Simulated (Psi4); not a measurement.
# H2Na2O2 ((NaOH)2 ring): OMP2/def2-SVP (density fitting, density fitting for correlation)

What is the energy difference between two shapes of H2Na2O2 ((NaOH)2 ring) at OMP2/def2-SVP (density fitting, density fitting for correlation)? 

The calculation is run with Psi4 1.11.

## Step 1: Starting point

H2Na2O2 has 6 atoms, charge 0, and is taken as a singlet. Geometry: a GFN2-xTB relaxation, a rough one for these elements and not checked as a minimum.

Bond lengths: Na1–O2 2.020 Å, O2–Na3 2.028 Å, Na1–O4 2.027 Å, Na3–O4 2.019 Å, O2–H5 0.964 Å, O4–H6 0.963 Å. Angles: Na1–O2–Na3 86.9°, O2–Na1–O4 93.0°, O2–Na3–O4 93.0°, Na1–O4–Na3 87.0°, Na1–O2–H5 136.9°, Na3–O2–H5 136.1°, Na1–O4–H6 136.0°, Na3–O4–H6 137.0°.

## Step 2: Energy and gradient at OMP2/def2-SVP (density fitting, density fitting for correlation)

job.json

```json
{
  "schema_name": "qcschema_input",
  "schema_version": 1,
  "molecule": {
    "schema_name": "qcschema_molecule",
    "schema_version": 2,
    "symbols": ["Na", "O", "Na", "O", "H", "H"],
    "geometry": [1.25800958, -1.81837007, -1.425496, 2.43974981, 0.97785768, 0.88849253, -1.26148667, 1.81026314, 1.43624855, -2.43954194, -0.98320561, -0.88006435, 4.03456528, 1.65574024, 1.44977899, -4.03129605, -1.64230428, -1.46894081],
    "molecular_charge": 0,
    "molecular_multiplicity": 1,
    "fix_symmetry": "c1"
  },
  "driver": "gradient",
  "model": {
    "method": "omp2",
    "basis": "def2-SVP"
  },
  "keywords": {
    "scf_type": "df",
    "mp2_type": "df"
  }
}
```

Command:

```bash
$ psi4 --qcschema job.json -n 1 --memory 1600MB
```

stdout, cut to the lines that bear on the results:

```text
[...]
  Running in c1 symmetry.
[...]
  Nuclear repulsion =  145.955098765008330
[...]
  Multiplicity = 1
[...]
  Nalpha       = 20
  Nbeta        = 20
[...]
    Number of basis functions: 68
[...]
   @DF-RHF iter   1:  -474.14561295574418   -1.11464e+00   1.25527e-02 ADIIS/DIIS
[...]
   @DF-RHF iter  13:  -474.45225570601286    7.38964e-13   4.29225e-11 DIIS
[...]
    Orbital Energies [Eh]
    ---------------------
    Doubly Occupied:
       1A    -40.364752     2A    -40.364594     3A    -20.408449
       4A    -20.408405     5A     -2.700088     6A     -2.699652
       7A     -1.429880     8A     -1.425441     9A     -1.425310
      10A     -1.424920    11A     -1.422664    12A     -1.422174
      13A     -1.132355    14A     -1.127527    15A     -0.527200
      16A     -0.499083    17A     -0.377901    18A     -0.370166
      19A     -0.367628    20A     -0.358207
[...]
  @DF-RHF Final Energy:  -474.45225570601286
   => Energetics <=
    Nuclear Repulsion Energy =            145.9550987650083300
    One-Electron Energy =                -960.3019120730989471
    Two-Electron Energy =                 339.8945576020777821
    Total Energy =                       -474.4522557060128634
[...]
 Multipole Moments:
 ------------------------------------------------------------------------------------
     Multipole            Electronic (a.u.)      Nuclear  (a.u.)        Total (a.u.)
 ------------------------------------------------------------------------------------
 L = 1.  Multiply by 2.5417464519 to convert [e a0] to [Debye]
 Dipole X            :         -0.0057159            0.0033500           -0.0023659
 Dipole Y            :         -0.0069510            0.0106880            0.0037370
 Dipole Z            :          0.0077495           -0.0148397           -0.0070902
 Magnitude           :                                                    0.0083567
[...]
	Warning: cc_lambda option is changed to TRUE
	For this residual convergence, default PCG convergence is:     1.00e-07
[...]
	DF-MP2 Total Energy (a.u.)         :  -474.87563822547469
[...]
	DF-MP2 Total Energy (a.u.)         :  -474.88253412879357
[...]
	DF-OMP2 Total Energy (a.u.)        :  -474.88253412943720
[...]
```

The result, in JSON:

```text
{
 "driver": "gradient",
 "model": {
  "method": "omp2",
  "basis": "def2-SVP"
 },
 "success": true,
 "return_result": [-0.00839873652714207, 0.013128907031934034, 0.010351600997601018, -0.023888570232870165, -0.010543353164953029, -0.009068487041766549, 0.008029366576165486, -0.013156391663393663, -0.010442172783695192, 0.02381784976359036, 0.010308836416267564, 0.009187053197394768, 0.0007428728234808446, 0.0004429000862655741, 0.00013257869325755678, -0.00030278240291625735, -0.0001808987063514067, -0.0001605730632330271],
 "properties": {
  "calcinfo_nbasis": 68,
  "calcinfo_nmo": 68,
  "calcinfo_nalpha": 20,
  "calcinfo_nbeta": 20,
  "calcinfo_natom": 6,
  "nuclear_repulsion_energy": 145.95509876500833,
  "return_energy": -474.8825341294372,
  "return_gradient": [-0.00839873652714207, 0.013128907031934034, 0.010351600997601018, -0.023888570232870165, -0.010543353164953029, -0.009068487041766549, 0.008029366576165486, -0.013156391663393663, -0.010442172783695192, 0.02381784976359036, 0.010308836416267564, 0.009187053197394768, 0.0007428728234808446, 0.0004429000862655741, 0.00013257869325755678, -0.00030278240291625735, -0.0001808987063514067, -0.0001605730632330271],
  "scf_one_electron_energy": -960.301912073099,
  "scf_two_electron_energy": 339.8945576020778,
  "scf_dipole_moment": [-0.002365892510480805, 0.0037369652125087693, -0.007090245586822919],
  "scf_total_energy": -474.45225570601286,
  "scf_iterations": 13,
  "mp2_singles_energy": 0.0,
  "mp2_doubles_energy": -0.42338251946180927,
  "mp2_correlation_energy": -0.4233825194618248,
  "mp2_total_energy": -474.8756382254747
 }
}
```

It took 8.7 s on 1 thread of AMD EPYC 7B13 (Zen 3), shared host; peak memory 0.62 GiB.

## Step 3: The distorted shape

job.dat

```
memory 1600 MB

molecule m {
  Na
  O 1 1.957134
  Na 2 2.081381 1 87.32168
  O 3 2.006139 2 90.74363 1 -2.37555
  H 2 0.989521 1 139.66289 4 -177.49148
  H 4 0.984491 3 131.97422 2 175.40818
  symmetry c1
}

set basis def2-SVP
set scf_type df
set mp2_type df

energy_value = gradient('omp2')
print_variables()
```

Command:

```bash
$ psi4 -i job.dat -o job.out -n 1
```

job.out, cut to the lines that bear on the results:

```text
[...]
  Running in c1 symmetry.
[...]
  Nuclear repulsion =  146.193656318570874
[...]
  Multiplicity = 1
[...]
  Nalpha       = 20
  Nbeta        = 20
[...]
    Number of basis functions: 68
[...]
   @DF-RHF iter   1:  -474.13400020038273   -1.12705e+00   1.26143e-02 ADIIS/DIIS
[...]
   @DF-RHF iter  14:  -474.44652066149865    1.70530e-13   4.59767e-11 DIIS
[...]
    Orbital Energies [Eh]
    ---------------------
    Doubly Occupied:
       1A    -40.370815     2A    -40.353987     3A    -20.410552
       4A    -20.410434     5A     -2.704950     6A     -2.691963
       7A     -1.432065     8A     -1.430291     9A     -1.428707
      10A     -1.418256    11A     -1.417033    12A     -1.416125
      13A     -1.126614    14A     -1.120901    15A     -0.521524
      16A     -0.492556    17A     -0.378078    18A     -0.370251
      19A     -0.367356    20A     -0.357886
[...]
  @DF-RHF Final Energy:  -474.44652066149865
   => Energetics <=
    Nuclear Repulsion Energy =            146.1936563185708735
    One-Electron Energy =                -960.8396687941692562
    Two-Electron Energy =                 340.1994918140997015
    Total Energy =                       -474.4465206614986528
[...]
 Multipole Moments:
 ------------------------------------------------------------------------------------
     Multipole            Electronic (a.u.)      Nuclear  (a.u.)        Total (a.u.)
 ------------------------------------------------------------------------------------
 L = 1.  Multiply by 2.5417464519 to convert [e a0] to [Debye]
 Dipole X            :          0.1902201           -0.0499153            0.1403049
 Dipole Y            :         -0.1520576            0.0013628           -0.1506948
 Dipole Z            :          0.0922207            0.0220050            0.1142257
 Magnitude           :                                                    0.2354610
[...]
	Warning: cc_lambda option is changed to TRUE
	For this residual convergence, default PCG convergence is:     1.00e-07
[...]
	DF-MP2 Total Energy (a.u.)         :  -474.87174995614339
[...]
	DF-MP2 Total Energy (a.u.)         :  -474.87892585966455
[...]
	DF-OMP2 Total Energy (a.u.)        :  -474.87892586030080
[...]
```

It took 7.2 s on 1 thread of AMD EPYC 7B13 (Zen 3), shared host; peak memory 0.63 GiB.

## Step 4: Results

Level: OMP2/def2-SVP (density fitting, density fitting for correlation).

```
                                              quantity          value
                             first shape: total energy  -474.88253 Eh
      first shape: HOMO energy (Hartree–Fock orbitals)       -9.75 eV
      first shape: LUMO energy (Hartree–Fock orbitals)        0.98 eV
    first shape: HOMO–LUMO gap (Hartree–Fock orbitals)       10.72 eV
                       first shape: correlation energy     -430.3 mEh
                 first shape: largest force on an atom     1.421 eV/Å
                         distorted shape: total energy  -474.87893 Eh
  distorted shape: HOMO energy (Hartree–Fock orbitals)       -9.74 eV
  distorted shape: LUMO energy (Hartree–Fock orbitals)        0.96 eV
distorted shape: HOMO–LUMO gap (Hartree–Fock orbitals)       10.69 eV
                   distorted shape: correlation energy     -432.4 mEh
             distorted shape: largest force on an atom     2.945 eV/Å
                energy change with the atoms displaced       0.098 eV
```

With the atoms displaced the energy rises by 0.10 eV (9.5 kJ/mol). The first shape isn't relaxed at this level, so the change isn't measured from a minimum. The largest force (first shape) is 1.42 eV/Å: the shape isn't a stationary point for this species at this level.
